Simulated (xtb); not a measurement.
# CH5ISi (SMILES [H][Si]([H])(C)I): GFN0-xTB

Aim: the energy change on altering one bond length of CH5ISi at GFN0-xTB, from 2 runs. 

The results are computed with xtb 6.7.1.

10 further runs of the same task are left out: 10 set aside as unsound or not needed.

## 1. Starting point

The species is CH5ISi (8 atoms), meant as a singlet with charge 0. As SMILES, `[H][Si]([H])(C)I`. The coordinates come from a GFN2-xTB relaxation.

Bond lengths: Si1–C4 1.887 Å, Si1–I8 2.473 Å, Si1–H2 1.456 Å, Si1–H3 1.456 Å, C4–H5 1.087 Å, C4–H6 1.087 Å, C4–H7 1.088 Å. Some angles: C4–Si1–I8 107.5°, Si1–C4–H5 111.1°, Si1–C4–H6 111.3°, Si1–C4–H7 111.2°, H2–Si1–C4 112.6°, H2–Si1–I8 105.4°, H3–Si1–C4 112.6°, H3–Si1–I8 105.5°, H5–C4–H6 107.8°, H5–C4–H7 107.7°.

## 2. Energy and forces at GFN0-xTB

xcontrol

```
$chrg 0
$spin 0
$end
```

struc.xyz

```xyz
8
SiH2MeI
Si     0.51574    -0.59681     0.36932
H      0.47547    -0.68350     1.82217
H      1.86821    -0.70514    -0.15823
C     -0.40367     0.91224    -0.29356
H      0.03461     1.83302     0.08228
H     -1.44980     0.89881     0.00073
H     -0.36877     0.94922    -1.38027
I     -0.67181    -2.60784    -0.44243
```

The run is started by

```
xtb struc.xyz --grad --json --gfn 0 --input xcontrol > xtb.out
```

The log of the run:

```text
* xtb version 6.7.1
[...]
          :  # basis functions                  34          :
[...]
          :  # electrons                        20          :
[...]
 Zeroth order Hamiltonian       ...        0 min,  0.000 sec (  9.692%)
[...]
         ::                     SUMMARY                     ::
         :::::::::::::::::::::::::::::::::::::::::::::::::::::
         :: total energy             -10.277221456965 Eh    ::
         :: gradient norm              0.019160726814 Eh/a0 ::
         :: HOMO-LUMO gap              4.735078187878 eV    ::
         ::.................................................::
         :: H0 energy                -10.322039280269 Eh    ::
         :: repulsion energy           0.109133950568 Eh    ::
         :: electrostat energy        -0.062610846779 Eh    ::
         :: -> Gsolv                   0.000000000000 Eh    ::
         ::    -> Gsasa                0.000000000000 Eh    ::
         ::    -> Gshift               0.000000000000 Eh    ::
         :: dispersion energy         -0.001705280485 Eh    ::
         :: short-range corr.          0.000000000000 Eh    ::
         :: add. restraining           0.000000000000 Eh    ::
         :: total charge               0.000000000000 e     ::
         :::::::::::::::::::::::::::::::::::::::::::::::::::::
[...]
        10        2.0000           -0.4291119             -11.6767 (HOMO)
        11                         -0.2551009              -6.9416 (LUMO)
[...]
     #   Z          covCN         q      C6AA      α(0)
     1  14 Si       3.580     0.528   137.429    21.751
     2   1 H        0.920    -0.096     5.427     3.643
     3   1 H        0.920    -0.096     5.430     3.644
     4   6 C        3.653    -0.699    43.722     9.600
     5   1 H        0.925     0.184     1.185     1.702
     6   1 H        0.925     0.192     1.141     1.671
     7   1 H        0.925     0.191     1.147     1.675
     8  53 I        0.865    -0.203   385.439    33.913
[...]
     #   Z sym  total        # sym  WBO       # sym  WBO       # sym  WBO
 ---------------------------------------------------------------------------
     1  14 Si   3.920 --     8 I    1.111     4 C    0.979     3 H    0.867
                             2 H    0.867
     2   1 H    0.921 --     1 Si   0.867
     3   1 H    0.921 --     1 Si   0.867
     4   6 C    3.895 --     1 Si   0.979     5 H    0.952     6 H    0.951
                             7 H    0.950
     5   1 H    0.983 --     4 C    0.952
     6   1 H    0.982 --     4 C    0.951
     7   1 H    0.982 --     4 C    0.950
     8  53 I    1.226 --     1 Si   1.111
 ---------------------------------------------------------------------------
[...]
          | TOTAL ENERGY              -10.277221456965 Eh   |
          | GRADIENT NORM               0.019160726814 Eh/α |
          | HOMO-LUMO GAP               4.735078187878 eV   |
           -------------------------------------------------
[...]
```

Standard error:

```text
normal termination of xtb
```

Wall time 0.03 s (1 thread of Intel Xeon 6975P-C (Granite Rapids), shared host).

## 3. The distorted shape, same level

coord

```
$coord
      0.560517335004     -1.997767436349      0.342817105994  si
      0.484418063965     -2.161587794093      3.088305706157  h
      3.116315226776     -2.202481467430     -0.654107911052  h
     -1.176915761239      0.853923772018     -0.909844547497  c
      0.065403421173      3.463905780962      0.155486665534  h
     -3.153814951993      0.828544750164     -0.353717046281  h
     -1.110964319489      0.923805844106     -2.963428824390  h
     -1.683626924296     -5.798063364755     -1.191168075670  i
$end
```

The run is started by

```
xtb coord -u 0 --gfn 0 --grad --json | tee xtb.out
```

The log of the run, cut to the lines that bear on the results:

```text
* xtb version 6.7.1
[...]
          :  # basis functions                  34          :
[...]
          :  # electrons                        20          :
[...]
 Zeroth order Hamiltonian       ...        0 min,  0.000 sec (  9.892%)
[...]
         ::                     SUMMARY                     ::
         :::::::::::::::::::::::::::::::::::::::::::::::::::::
         :: total energy             -10.217197365106 Eh    ::
         :: gradient norm              0.089293754963 Eh/a0 ::
         :: HOMO-LUMO gap              4.097134969551 eV    ::
         ::.................................................::
         :: H0 energy                -10.238607200332 Eh    ::
         :: repulsion energy           0.089907749251 Eh    ::
         :: electrostat energy        -0.066586015602 Eh    ::
         :: -> Gsolv                   0.000000000000 Eh    ::
         ::    -> Gsasa                0.000000000000 Eh    ::
         ::    -> Gshift               0.000000000000 Eh    ::
         :: dispersion energy         -0.001911898422 Eh    ::
         :: short-range corr.          0.000000000000 Eh    ::
         :: add. restraining           0.000000000000 Eh    ::
         :: total charge              -0.000000000000 e     ::
         :::::::::::::::::::::::::::::::::::::::::::::::::::::
[...]
        10        2.0000           -0.4293388             -11.6829 (HOMO)
        11                         -0.2787719              -7.5858 (LUMO)
[...]
          | TOTAL ENERGY              -10.217197365106 Eh   |
          | GRADIENT NORM               0.089293754963 Eh/α |
          | HOMO-LUMO GAP               4.097134969551 eV   |
           -------------------------------------------------
[...]
```

Standard error:

```text
normal termination of xtb
```

Run time: 0.03 s. Hardware: 1 thread of Intel Xeon 6975P-C (Granite Rapids), shared host.

## 4. Outcome

Level: GFN0-xTB.

```
                                                         quantity         value
                                        first shape: total energy  -10.27722 Eh
                                       first shape: dipole moment        3.75 D
                                         first shape: HOMO energy     -11.68 eV
                                         first shape: LUMO energy      -6.94 eV
                                       first shape: HOMO–LUMO gap       4.74 eV
                                   first shape: dispersion energy  -4.48 kJ/mol
                            first shape: largest force on an atom    0.668 eV/Å
                      first shape: mean polarisability (D4 model)    77.6 bohr³
                                    distorted shape: total energy  -10.21720 Eh
                                   distorted shape: dipole moment        2.11 D
                                     distorted shape: HOMO energy     -11.68 eV
                                     distorted shape: LUMO energy      -7.59 eV
                                   distorted shape: HOMO–LUMO gap       4.10 eV
                               distorted shape: dispersion energy  -5.02 kJ/mol
                        distorted shape: largest force on an atom    3.678 eV/Å
                  distorted shape: mean polarisability (D4 model)    81.9 bohr³
energy change with the C4–H5 bond stretched from 1.087 to 1.630 Å      1.633 eV
```

**Reading.** With the C4–H5 bond stretched from 1.087 to 1.630 Å the energy rises by 1.63 eV (158 kJ/mol). The first shape isn't relaxed at this level, so the change isn't measured from a minimum. The largest force (first shape) is 0.67 eV/Å: the shape isn't a stationary point for this species at this level.
